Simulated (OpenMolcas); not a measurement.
# C5H8O2 (ethyl acrylate): a chain of runs

Wanted: a single-point energy (singlet C5H8O2, HF/ANO-RCC-MB), then the energy (singlet C5H8O2, CASSCF(2,2)/ANO-RCC-VDZP), then the energy (singlet C5H8O2, CASPT2(2,2)/ANO-RCC-VDZP), then the energy (singlet C5H8O2, CASPT2(2,2)/ANO-RCC-VDZP) of C5H8O2. 

Program for the calculation: OpenMolcas 26.06.

## 1. Starting point

The species is C5H8O2 (15 atoms), meant as a singlet with charge 0. SMILES: `C=CC(=O)OCC`. Geometry: relaxed at GFN2-xTB. This is one conformer, not always the lowest.

Bond lengths: C1–C2 1.325 Å, C2–C3 1.480 Å, C3–O4 1.208 Å, C3–O5 1.338 Å, O5–C6 1.427 Å, C6–C7 1.517 Å, C1–H8 1.077 Å, C1–H9 1.077 Å, C2–H10 1.081 Å, C6–H11 1.096 Å, C6–H12 1.096 Å, C7–H13 1.087 Å, C7–H14 1.087 Å, C7–H15 1.086 Å. Some angles: C1–C2–C3 124.0°, C2–C3–O4 123.6°, C2–C3–O5 113.1°, O4–C3–O5 123.3°, C3–O5–C6 116.1°, O5–C6–C7 108.5°, C1–C2–H10 122.4°, C3–C2–H10 113.6°, C2–C1–H8 121.2°, C2–C1–H9 121.7°.

## 2. A single-point energy at HF/ANO-RCC-MB (DKH2) (run 1)

Input file step1.inp:

```
* C5H8O2 Hartree-Fock
>>> EXPORT MOLCAS_PRINT=2

&GATEWAY
  Coord
  15
  bohr
  C     -1.65821578     4.67986895    -1.00085565
  C     -1.90159360     2.83436242    -2.67432151
  C     -1.03889583     0.20887143    -2.24597729
  O     -1.27976033    -1.46659755    -3.77671215
  O      0.03849372    -0.12269992     0.01702643
  C      0.91695181    -2.61458727     0.55935893
  C      2.08055067    -2.61672266     3.17918075
  H     -0.79330703     4.35304082     0.81218539
  H     -2.31446097     6.56770535    -1.38806053
  H     -2.76442366     3.12228109    -4.50242367
  H     -0.68134075    -3.92713435     0.44161010
  H      2.29953213    -3.16411963    -0.88193518
  H      0.68294702    -2.05505826     4.57502695
  H      3.65342641    -1.29877097     3.25628157
  H      2.76009618    -4.50043946     3.62963476
  Basis = ANO-RCC-MB
  Group = NoSym

&SEWARD

&SCF
  PrOrbitals = 0
```

Started as:

```bash
export MOLCAS_MEM=1860
pymolcas step1.inp > step1.log
```

Output:

```text
--- Start Module: gateway ---
[...]
--- Stop Module: gateway /rc=_RC_ALL_IS_WELL_ ---
--- Start Module: seward ---
[...]
      Basis functions           43
--- Stop Module: seward /rc=_RC_ALL_IS_WELL_ ---
[...]
--- Start Module: scf ---
[...]
       Convergence after  12 Iterations
[...]
::    Total SCF energy                               -343.4734079393
[...]
      Total spin, S                                     0.0000000000
[...]
      Total electronic charge=   54.000000
      Total            charge=   -0.000000
[...]
      Dipole Moment (debye):
      Origin of the operator (angstrom)=   -0.1915    0.0189   -0.4249
                   X=  5.3426E-01               Y=  1.0346E+00               Z=  1.8303E+00           Total=  2.1693E+00
      Quadrupole Moment (debye*angstrom):
[...]
--- Stop Module: scf /rc=_RC_ALL_IS_WELL_ ---
[...]
```

Wall time 7.5 s (1 thread of Arm Neoverse V1, shared host); peak memory 0.41 GiB.

## 3. The energy at CASSCF(2,2)/ANO-RCC-VDZP (DKH2, RICD fitting) (run 2)

Input file step2.inp:

```
&GATEWAY
 COORD
 15
 bohr
 C     -1.65821578     4.67986895    -1.00085565
 C     -1.90159360     2.83436242    -2.67432151
 C     -1.03889583     0.20887143    -2.24597729
 O     -1.27976033    -1.46659755    -3.77671215
 O      0.03849372    -0.12269992     0.01702643
 C      0.91695181    -2.61458727     0.55935893
 C      2.08055067    -2.61672266     3.17918075
 H     -0.79330703     4.35304082     0.81218539
 H     -2.31446097     6.56770535    -1.38806053
 H     -2.76442366     3.12228109    -4.50242367
 H     -0.68134075    -3.92713435     0.44161010
 H      2.29953213    -3.16411963    -0.88193518
 H      0.68294702    -2.05505826     4.57502695
 H      3.65342641    -1.29877097     3.25628157
 H      2.76009618    -4.50043946     3.62963476
 BASIS=ANO-RCC-MB
 GROUP=NoSym

&SEWARD

&RASSCF
 FILEORB=$CurrDir/step1.ScfOrb
 ALTER=2
 1 8 27
 1 28 38
 SPIN=1
 NACTEL=2 0 0
 INACTIVE=26
 RAS2=2
 ORBLISTING=Nothing
>>> COPY $Project.RunFile RUNFIL1
>>> COPY $Project.RasOrb INPORB

&GATEWAY
 COORD
 15
 bohr
 C     -1.65821578     4.67986895    -1.00085565
 C     -1.90159360     2.83436242    -2.67432151
 C     -1.03889583     0.20887143    -2.24597729
 O     -1.27976033    -1.46659755    -3.77671215
 O      0.03849372    -0.12269992     0.01702643
 C      0.91695181    -2.61458727     0.55935893
 C      2.08055067    -2.61672266     3.17918075
 H     -0.79330703     4.35304082     0.81218539
 H     -2.31446097     6.56770535    -1.38806053
 H     -2.76442366     3.12228109    -4.50242367
 H     -0.68134075    -3.92713435     0.44161010
 H      2.29953213    -3.16411963    -0.88193518
 H      0.68294702    -2.05505826     4.57502695
 H      3.65342641    -1.29877097     3.25628157
 H      2.76009618    -4.50043946     3.62963476
 BASIS=ANO-RCC-VDZP
 GROUP=NoSym
 RICD

&SEWARD
>>> COPY $Project.RunFile RUNFIL2

&EXPBAS

&RASSCF
 FILEORB=$Project.ExpOrb
 SPIN=1
 NACTEL=2 0 0
 INACTIVE=26
 RAS2=2
 ORBLISTING=Nothing
 ORBAPPEAR=Compact
```

Started as:

```bash
export MOLCAS_MEM=1860
pymolcas step2.inp > step2.log
```

Output:

```text
--- Start Module: gateway ---
[...]
      Basis functions           43
[...]
      Number of active orbitals                  2
[...]
      Spin quantum number                      0.0
[...]
      Active orbitals                            2
[...]
      Number of CSFs                             3
[...]
      Number of root(s) required                 1
[...]
      Convergence after 14 iterations
[...]
      printout of CI-coefficients larger than  0.05 for root  1
      energy=    -343.488648
      conf/sym  11     Coeff  Weight
             1  20   0.99604 0.99210
             3  02  -0.08886 0.00790
      Natural orbitals and occupation numbers for root  1
      sym 1:   1.984207   0.015793
      ************************************************************************************************************************
      *                                                    Final results                                                     *
[...]
::    RASSCF root number  1 Total energy:   -343.48864789
[...]
      Basis functions          138
[...]
      Convergence after 14 iterations
[...]
      Natural orbitals and occupation numbers for root  1
      sym 1:   1.984346   0.015654
      ************************************************************************************************************************
      *                                                    Final results                                                     *
[...]
::    RASSCF root number  1 Total energy:   -344.03875075
[...]
      Total electronic charge=   54.000000
      Total            charge=   -0.000000
[...]
      Dipole Moment (debye):
      Origin of the operator (angstrom)=   -0.1915    0.0189   -0.4249
                   X=  6.4036E-01               Y=  1.4897E+00               Z=  2.3384E+00           Total=  2.8456E+00
      Quadrupole Moment (debye*angstrom):
[...]
```

Wall time 28 s (1 thread of Arm Neoverse V1, shared host); peak memory 0.41 GiB.

Run 3 isn't shown in full; the table further down has it.

## 4. The distorted shape: the energy at CASPT2(2,2)/ANO-RCC-VDZP (DKH2, RICD fitting, ipea shift 0.25 Eh, pt2 variant SS) (run 4)

Input file step4.input:

```
&GATEWAY
  COORD
  15
  angstrom
  C       -0.864749       2.565107      -0.448659
  C       -0.993539       1.588507      -1.334219
  C       -0.537019       0.199157      -1.107549
  O       -0.677220      -0.776090      -1.998550
  O        0.033111       0.023697       0.089981
  C        0.497971      -1.294953       0.376971
  C        1.113721      -1.296083       1.763321
  H       -0.407059       2.392157       0.510761
  H       -1.212019       3.564107      -0.653559
  H       -1.450129       1.740867      -2.301609
  H       -0.347809      -1.989523       0.314661
  H        1.229601      -1.585753      -0.385729
  H        0.374141      -0.998863       2.501971
  H        1.946051      -0.598653       1.804121
  H        1.473321      -2.292903       2.001691
  BASIS = ANO-RCC-VDZP
  GROUP = NoSym
  RICD

&SEWARD

&RASSCF
  FILEORB = $CurrDir/step2.RasOrb
  SPIN = 1
  NACTEL = 2 0 0
  INACTIVE = 26
  RAS2 = 2
  ORBLISTING = Nothing
  ORBAPPEAR = Compact

&CASPT2
  IMAGINARY = 0.2
```

Started as:

```bash
export MOLCAS_MEM=1860
pymolcas step4.input > step4.log
```

Output:

```text
--- Start Module: gateway ---
[...]
--- Stop Module: gateway /rc=_RC_ALL_IS_WELL_ ---
[...]
      Basis functions          138
[...]
--- Start Module: rasscf ---
[...]
      Number of active orbitals                  2
[...]
      Spin quantum number                      0.0
[...]
      Active orbitals                            2
[...]
      Number of CSFs                             3
[...]
      Number of root(s) required                 1
[...]
      Convergence after 16 iterations
[...]
      printout of CI-coefficients larger than  0.05 for root  1
      energy=    -344.012558
      conf/sym  11     Coeff  Weight
             1  20   0.99594 0.99190
             3  02  -0.08998 0.00810
      Natural orbitals and occupation numbers for root  1
      sym 1:   1.983806   0.016194
      ************************************************************************************************************************
      *                                                    Final results                                                     *
[...]
::    RASSCF root number  1 Total energy:   -344.01255806
[...]
      Total electronic charge=   54.000000
      Total            charge=   -0.000000
[...]
      Dipole Moment (debye):
      Origin of the operator (angstrom)=   -0.1808    0.0933   -0.3569
                   X=  7.7502E-01               Y=  2.0803E+00               Z=  2.9926E+00           Total=  3.7261E+00
      Quadrupole Moment (debye*angstrom):
[...]
--- Stop Module: rasscf /rc=_RC_ALL_IS_WELL_ ---
[...]
--- Start Module: caspt2 ---
[...]
      E2 (Variational):          -1.0602255991
      Total energy:            -345.0727836620
[...]
      Reference weight:           0.74106
[...]
::    CASPT2 Root  1     Total energy:   -345.07278366
[...]
--- Stop Module: caspt2 /rc=_RC_ALL_IS_WELL_ ---
[...]
```

Wall time 31 s (1 thread of Arm Neoverse V1, shared host); peak memory 0.16 GiB.

## 5. All runs side by side

```csv
run,level,integral approximation,active rule,partner,energy (Eh),dipole moment (D) of the reference,wall time
1,HF/ANO-RCC-MB (DKH2),none,–,base,-343.473408,2.17,7.5 s
2,"CASSCF(2,2)/ANO-RCC-VDZP (DKH2, RICD fitting)",RICD,bond pair,base,-344.038751,2.85,28 s
3,"CASPT2(2,2)/ANO-RCC-VDZP (DKH2, RICD fitting, ipea shift 0.25 Eh, pt2 variant SS)",RICD,bond pair,base,-345.085501,2.85,20 s
4,"CASPT2(2,2)/ANO-RCC-VDZP (DKH2, RICD fitting, ipea shift 0.25 Eh, pt2 variant SS)",RICD,bond pair,C3–O4 1.33 Å,-345.072784,3.73,31 s
```

## 6. What came out

```
                                                         quantity          value
                                    distorted shape: total energy  -345.07278 Eh
                  distorted shape: dipole moment (CASSCF density)         3.73 D
energy change with the C3–O4 bond stretched from 1.208 to 1.328 Å       0.346 eV
```

With the C3–O4 bond stretched from 1.208 to 1.328 Å the energy rises by 0.35 eV (33.4 kJ/mol). The first shape isn't relaxed at this level, so the change isn't measured from a minimum. In run 1 the basis is minimal, so the values are rough. All runs together took 86 s, the longest 31 s.
